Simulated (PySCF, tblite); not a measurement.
# C₄H₈ClGeN₃: geometry, infrared bands and NMR shifts

What infrared bands and NMR shifts should C₄H₈ClGeN₃ (`CCc1nc(Cl)n[n]1[GeH3]`) show?

The runs use tblite 0.8.0 and PySCF 2.14.0, with density-fitted response routines of our own; the level of theory stands in each step. All values are computed, except where a source is named. Atoms count from 0, in the outputs and in this text.

## (1) Starting geometry

17 atoms, charge 0, multiplicity 1; geometry from: force field or distance geometry start.

Bonds of the start (Å): C0–C1 1.52, C1–C2 1.51, C2–N3 1.36, N3–C4 1.35, C4–Cl5 1.75, C4–N6 1.34, N6–N7 1.32, N7–Ge8 1.88, N7–C2 1.34, C0–H9 1.12, C0–H10 1.11, C0–H11 1.10, C1–H12 1.11, C1–H13 1.12, Ge8–H14 1.54, Ge8–H15 1.54, Ge8–H16 1.55.

## (2) Geometry optimisation with GFN2-xTB

The job: settings as JSON, then the geometry in Å.

```
{"job": {"kind": "relax", "xc": "GFN2-xTB", "basis": "xTB"}, "charge": 0, "multiplicity": 1}
C     -1.985400    -0.362900    -0.690600
C     -1.367000     0.368300     0.483900
C      0.036300     0.815700     0.160100
N      0.296900     2.033200    -0.389000
C      1.632200     1.954400    -0.561100
Cl     2.575800     3.256100    -1.259800
N      2.158700     0.779400    -0.190200
N      1.147400     0.075700     0.274800
Ge     1.297400    -1.693800     0.877000
H     -3.026900    -0.682200    -0.417900
H     -2.052500     0.314300    -1.571300
H     -1.403500    -1.262600    -0.955000
H     -1.989300     1.247900     0.765400
H     -1.337200    -0.309400     1.374000
H      0.691400    -2.644900    -0.178800
H      2.785500    -2.031100     1.107100
H      0.533400    -1.846100     2.220500
```

Command:

```bash
> OMP_NUM_THREADS=1 python probes_run.py task.json out
```

The driver reads the jobs from task.json and runs them one after another.

Standard output:

```text
step      E/eV     max force
  0    -759.28124    2.283
  1    -759.49384    1.070
  2    -759.54233    0.605
  3    -759.57485    0.476
  4    -759.59358    0.390
  5    -759.60762    0.261
  6    -759.61669    0.274
  7    -759.62330    0.227
  8    -759.62839    0.239
  9    -759.63290    0.227
 10    -759.63751    0.170
 11    -759.64243    0.198
 12    -759.64641    0.178
 13    -759.64870    0.130
 14    -759.65011    0.107
 15    -759.65158    0.130
 16    -759.65339    0.179
 17    -759.65518    0.138
 18    -759.65650    0.094
 19    -759.65745    0.066
 20    -759.65839    0.106
 21    -759.65960    0.125
 22    -759.66099    0.117
 23    -759.66229    0.099
 24    -759.66322    0.064
 25    -759.66378    0.063
 26    -759.66417    0.048
 27    -759.66450    0.050
 28    -759.66482    0.054
 29    -759.66512    0.054
 30    -759.66540    0.055
 31    -759.66570    0.056
 32    -759.66607    0.051
 33    -759.66646    0.056
 34    -759.66681    0.047
 35    -759.66706    0.042
 36    -759.66726    0.034
 37    -759.66745    0.038
 38    -759.66757    0.026
 39    -759.66764    0.022
 40    -759.66768    0.017
 41    -759.66770    0.016
 42    -759.66773    0.012
 43    -759.66775    0.012
 44    -759.66777    0.013
 45    -759.66779    0.014
 46    -759.66781    0.013
 47    -759.66783    0.015
 48    -759.66786    0.016
 49    -759.66789    0.020
 50    -759.66792    0.020
 51    -759.66795    0.016
 52    -759.66799    0.018
 53    -759.66803    0.018
 54    -759.66808    0.025
 55    -759.66813    0.019
 56    -759.66817    0.019
 57    -759.66822    0.022
 58    -759.66827    0.024
 59    -759.66833    0.025
 60    -759.66836    0.013
 61    -759.66838    0.012
 62    -759.66839    0.012
 63    -759.66842    0.022
 64    -759.66845    0.028
 65    -759.66849    0.022
 66    -759.66852    0.010
 67    -759.66854    0.010
 68    -759.66856    0.013
 69    -759.66859    0.021
 70    -759.66864    0.026
 71    -759.66872    0.027
 72    -759.66883    0.031
 73    -759.66898    0.039
 74    -759.66917    0.045
 75    -759.66943    0.049
 76    -759.66978    0.052
 77    -759.67024    0.071
 78    -759.67079    0.082
 79    -759.67138    0.063
 80    -759.66733    0.191
 81    -759.67215    0.079
 82    -759.67243    0.063
 83    -759.67306    0.049
 84    -759.67327    0.043
 85    -759.67390    0.047
 86    -759.67419    0.049
 87    -759.67452    0.040
 88    -759.67475    0.048
 89    -759.67524    0.060
 90    -759.67578    0.075
 91    -759.67687    0.090
 92    -759.67761    0.089
 93    -759.67869    0.093
 94    -759.67951    0.074
 95    -759.67945    0.109
 96    -759.68047    0.065
 97    -759.68079    0.055
 98    -759.68164    0.053
 99    -759.68196    0.054
100    -759.68256    0.034
101    -759.68295    0.034
102    -759.68336    0.037
103    -759.68365    0.049
104    -759.68387    0.035
105    -759.68403    0.027
106    -759.68417    0.030
107    -759.68432    0.027
108    -759.68446    0.024
109    -759.68456    0.016
110    -759.68463    0.015
111    -759.68467    0.011
112    -759.68469    0.009
```

Hardware: 1 thread of Intel Xeon 6975P-C, shared host.

Along the way: (not every step is listed) (the energy doesn't fall at every step)

```csv
step,energy from step 0 (eV),largest force (eV/Å)
0,0.0000,2.2828
1,-0.2126,1.0702
2,-0.2611,0.6048
3,-0.2936,0.4760
4,-0.3123,0.3903
5,-0.3264,0.2613
6,-0.3354,0.2743
7,-0.3421,0.2275
8,-0.3471,0.2390
17,-0.3739,0.1378
26,-0.3829,0.0485
35,-0.3858,0.0416
44,-0.3865,0.0132
53,-0.3868,0.0179
62,-0.3872,0.0117
71,-0.3875,0.0267
80,-0.3861,0.1915
89,-0.3940,0.0603
98,-0.4004,0.0535
107,-0.4031,0.0270
108,-0.4032,0.0236
109,-0.4033,0.0163
110,-0.4034,0.0149
111,-0.4034,0.0110
112,-0.4035,0.0095
```

Distances of close pairs at the start and the end, largest changes first:

```csv
bond,before (Å),after (Å),change (Å)
C4–Cl5,1.753,1.682,-0.071
Ge8–H15,1.543,1.483,-0.060
Ge8–H16,1.553,1.496,-0.057
Ge8–H14,1.545,1.492,-0.053
C2–N3,1.361,1.315,-0.046
N6–N7,1.317,1.355,+0.038
C0–H9,1.123,1.087,-0.036
N7–Ge8,1.875,1.843,-0.032
```

The next job starts from the end point, and lists it.

## (3) Vibrational analysis with GFN2-xTB

The job: settings as JSON, then the geometry in Å.

```
{"job": {"kind": "ir", "xc": "GFN2-xTB", "basis": "xTB"}, "charge": 0, "multiplicity": 1}
C     -2.022353    -0.421710    -0.528568
C     -1.427418     0.518313     0.520625
C     -0.036983     0.880786     0.158319
N      0.361155     2.020929    -0.360845
C      1.680941     1.833604    -0.553611
Cl     2.678079     3.015788    -1.214545
N      2.114546     0.652943    -0.182070
N      1.002920     0.033902     0.283249
Ge     1.344869    -1.719984     0.734723
H     -3.046977    -0.673846    -0.268540
H     -2.017896     0.055670    -1.505365
H     -1.439471    -1.343301    -0.588711
H     -2.013755     1.434551     0.580137
H     -1.426073     0.029647     1.499307
H      1.351523    -2.480799    -0.548906
H      2.669071    -1.673748     1.401153
H      0.220825    -2.150713     1.622598
```

Standard output:

```text
mode    cm-1     km/mol
  1      48.7      0.27
  2      86.0      0.39
  3      92.7      0.77
  4     117.4      0.76
  5     136.8      0.16
  6     176.9      0.28
  7     236.4      0.77
  8     252.7      0.35
  9     310.7     33.08
 10     385.3      0.87
 11     402.8      0.28
 12     494.1     34.24
 13     572.0     88.28
 14     576.8     72.15
 15     670.0      4.09
 16     694.1     19.16
 17     723.0     38.87
 18     736.7    249.96
 19     796.3    129.85
 20     818.3     46.12
 21     822.5     67.28
 22    1006.7     17.97
 23    1023.6     14.06
 24    1058.1     22.23
 25    1077.7      8.04
 26    1125.7      2.30
 27    1188.6     83.05
 28    1220.8      2.17
 29    1294.2    157.65
 30    1305.3      1.66
 31    1361.1     55.79
 32    1401.5      2.93
 33    1447.6      6.19
 34    1463.2    139.50
 35    1484.5      2.35
 36    1491.9     13.12
 37    1544.9     82.54
 38    2008.6    100.19
 39    2079.9    367.80
 40    2142.7    286.60
 41    2949.5     26.64
 42    2974.3     38.43
 43    3019.2     15.09
 44    3045.2     28.49
 45    3047.2     17.71
```

Hardware: 1 thread of Intel Xeon 6975P-C, shared host.

The strongest bands and the atoms that carry them (share of the mass-weighted mode):

```csv
cm⁻¹,km/mol,atoms
572,88.3,"H14 48 %, H16 23 %, H15 12 %"
737,250.0,"H16 34 %, H15 31 %, H14 22 %"
796,129.8,"H16 49 %, H15 33 %, H14 16 %"
1294,157.7,"C4 48 %, N3 26 %"
1463,139.5,"C4 38 %, N6 22 %, C2 20 %"
2009,100.2,"H16 60 %, H14 30 %"
2080,367.8,"H14 64 %, H16 34 %"
2143,286.6,H15 89 %
```

## (4) Shielding tensors: PBE0/pcSseg-1

Same as in step 3 but for these lines:

```diff
@@ -1,2 +1,2 @@
-{"job": {"kind": "ir", "xc": "GFN2-xTB", "basis": "xTB"}, "charge": 0, "multiplicity": 1}
+{"job": {"kind": "nmr", "xc": "PBE0", "basis": "pcSseg-1"}, "charge": 0, "multiplicity": 1}
 C     -2.022353    -0.421710    -0.528568
```

With the program's defaults for keys left out, this is: GIAO PBE0/pcSseg-1 NMR shielding, non-relativistic, gas phase.

Standard output:

```text
coarse grid: 69592 points
cycle   1  E = -2857.5366297816  dE =  9.703e-01  |g| = 9.673e-01  |ddm| = 4.056e+00
cycle   2  E = -2857.4850418230  dE =  5.159e-02  |g| = 1.062e+00  |ddm| = 1.181e+00
cycle   3  E = -2857.6250349296  dE = -1.400e-01  |g| = 1.752e-01  |ddm| = 7.306e-01
cycle   4  E = -2857.6298296406  dE = -4.795e-03  |g| = 8.740e-02  |ddm| = 1.640e-01
cycle   5  E = -2857.6311517577  dE = -1.322e-03  |g| = 2.141e-02  |ddm| = 6.907e-02
cycle   6  E = -2857.6312480473  dE = -9.629e-05  |g| = 4.723e-03  |ddm| = 1.839e-02
cycle   7  E = -2857.6312518242  dE = -3.777e-06  |g| = 2.030e-03  |ddm| = 5.088e-03
final grid: 145568 points
cycle   8  E = -2857.6313386449  dE =  2.284e-06  |g| = 3.797e-03  |ddm| = 5.246e-03
cycle   9  E = -2857.6313296012  dE =  9.044e-06  |g| = 7.373e-03  |ddm| = 9.266e-03
cycle  10  E = -2857.6313418981  dE = -1.230e-05  |g| = 3.870e-04  |ddm| = 6.103e-03
cycle  11  E = -2857.6313419303  dE = -3.213e-08  |g| = 7.089e-05  |ddm| = 3.369e-04
cycle  12  E = -2857.6313419313  dE = -1.024e-09  |g| = 1.608e-05  |ddm| = 5.989e-05
cycle  13  E = -2857.6313419313  dE = -3.865e-11  |g| = 3.385e-06  |ddm| = 1.202e-05
converged SCF energy = -2857.6313419313

GIAO shielding tensors (ppm)
atom      isotropic    diamagn.    paramagn.     s11        s22        s33       span
  0 C      168.274     248.538     -80.264    156.473    163.728    184.622     28.149
  1 C      161.972     247.132     -85.161    150.679    159.905    175.331     24.652
  2 C       17.811     256.943    -239.132    -37.588    -11.179    102.200    139.788
  3 N      -25.145     334.426    -359.571   -180.135    -78.902    183.603    363.738
  4 C       22.718     258.066    -235.349    -57.726     61.469     64.410    122.137
  5 Cl     772.918    1144.929    -372.012    565.647    723.692   1029.413    463.766
  6 N      -68.015     325.511    -393.526   -255.489    -75.801    127.245    382.733
  7 N       44.937     335.359    -290.423    -58.625     58.208    135.227    193.853
  8 Ge    1485.965    2757.447   -1271.482   1393.911   1457.564   1606.420    212.509
  9 H       30.328      28.698       1.630     26.032     26.806     38.147     12.115
 10 H       30.365      30.368      -0.003     26.088     28.914     36.094     10.006
 11 H       30.643      32.162      -1.519     24.965     31.819     35.144     10.179
 12 H       28.685      29.328      -0.643     23.497     27.606     34.952     11.454
 13 H       29.001      31.374      -2.374     25.120     28.508     33.374      8.254
 14 H       26.789      29.461      -2.672     20.407     22.134     37.825     17.418
 15 H       26.502      28.757      -2.255     18.837     22.505     38.163     19.326
 16 H       26.742      29.930      -3.188     19.254     23.901     37.070     17.816
```

Wall time 38 s (1 thread of Intel Xeon 6975P-C, shared host); peak memory 0.94 GiB.

Shifts follow as δ = σ(reference) − σ, with reference shieldings (ppm) from runs at the same level and on the same kind of geometry: 1H TMS 31.72, 13C TMS 186.9, 15N NH3 267.7, 73Ge GeMe4 1331, 35Cl HCl 950. The references are single molecules in the gas phase, so shifts against H2O, NH3, PH3, H3PO4 or CFCl3 are not on the usual liquid scales and can be off by tens of ppm. Atoms listed in one row are averaged.

```csv
atoms,environment,σ (ppm),δ (ppm)
C2,substituted aromatic carbon next to a ring nitrogen,17.8,169.1
C4,aromatic carbon bearing chlorine,22.7,164.2
C1,sp3 CH2 on an aromatic ring,162.0,25.0
C0,methyl carbon,168.3,18.7
"H14, H15, H16",hydrogen on a germanium bonded to N,26.68,5.04
"H12, H13",hydrogen on an sp3 CH2 on an aromatic ring,28.84,2.87
"H9, H10, H11",hydrogen on a methyl carbon,30.45,1.27
N6,pyridine-type nitrogen of an azole,-68.0,335.7
N3,pyridine-type nitrogen of an azole,-25.1,292.9
N7,pyrrole-type ring nitrogen,44.9,222.8
Cl5,chlorine bonded to C,773,177
Ge8,"germanium bonded to N, 3 H",1486,-155
```

The run also stored atomic charges by several schemes (e):

```csv
atoms,Mulliken,IAO,Hirshfeld,ESP fit
C0,-0.29,-0.41,-0.11,-0.03
C1,-0.16,-0.28,-0.07,0.01
C2,0.35,0.21,0.10,0.40
N3,-0.43,-0.36,-0.22,-0.69
C4,0.31,0.15,0.08,0.60
Cl5,-0.07,0.03,-0.01,-0.09
N6,-0.23,-0.28,-0.17,-0.59
N7,-0.68,-0.23,-0.07,0.08
Ge8,0.50,0.65,0.39,0.29
```

Mayer bond orders: C0–C1 1.04, C1–C2 1.06, C2–N3 1.52, N3–C4 1.34, C4–Cl5 1.04, C4–N6 1.56, N6–N7 1.12, N7–Ge8 0.60, N7–C2 1.13.

Ring of atoms C2, N3, C4, N6, N7: NICS(0) -11.2, NICS(1) -10.8, NICS(1)zz -26.8 ppm (means of both faces).

## (5) What came out

| quantity | value |
| --- | --- |
| strongest single infrared mode (GFN2-xTB) | 2080 cm⁻¹, 368 km/mol |
| zero-point energy (GFN2-xTB) | 72.8 kcal/mol |
| 13C shifts against TMS (PBE0/pcSseg-1) | 169.1, 164.2, 25.0, 18.7 ppm |
| 1H shifts against TMS (PBE0/pcSseg-1, means over atoms taken as alike) | 5.04, 2.87, 1.27 ppm |
| 15N shifts against NH3 (PBE0/pcSseg-1) | 335.7, 292.9, 222.8 ppm |
| 35Cl shifts against HCl (PBE0/pcSseg-1) | 177 ppm |
| 73Ge shifts against GeMe4 (PBE0/pcSseg-1) | -155 ppm |

**Reading.** Over 112 steps the energy fell by 0.403 eV; of the close pairs, C4–Cl5 changed most, 1.753 to 1.682 Å. No mode is imaginary among the 45: a minimum at this level. The strongest single mode, at 2080 cm⁻¹, moves mainly H14 and H16. GFN2-xTB is a fitted tight-binding method: band positions and strengths are rough. Its intensities can rank the bands wrongly. At PBE0/pcSseg-1: Shielding is most anisotropic at Cl5 (span 464 ppm, paramagnetic term -372 ppm). NICS(1)zz of -27 ppm above the planar ring from C2 marks a diatropic (aromatic) ring current. Spin-orbit coupling is left out, which matters for shieldings and couplings at and beside the heavy atoms.
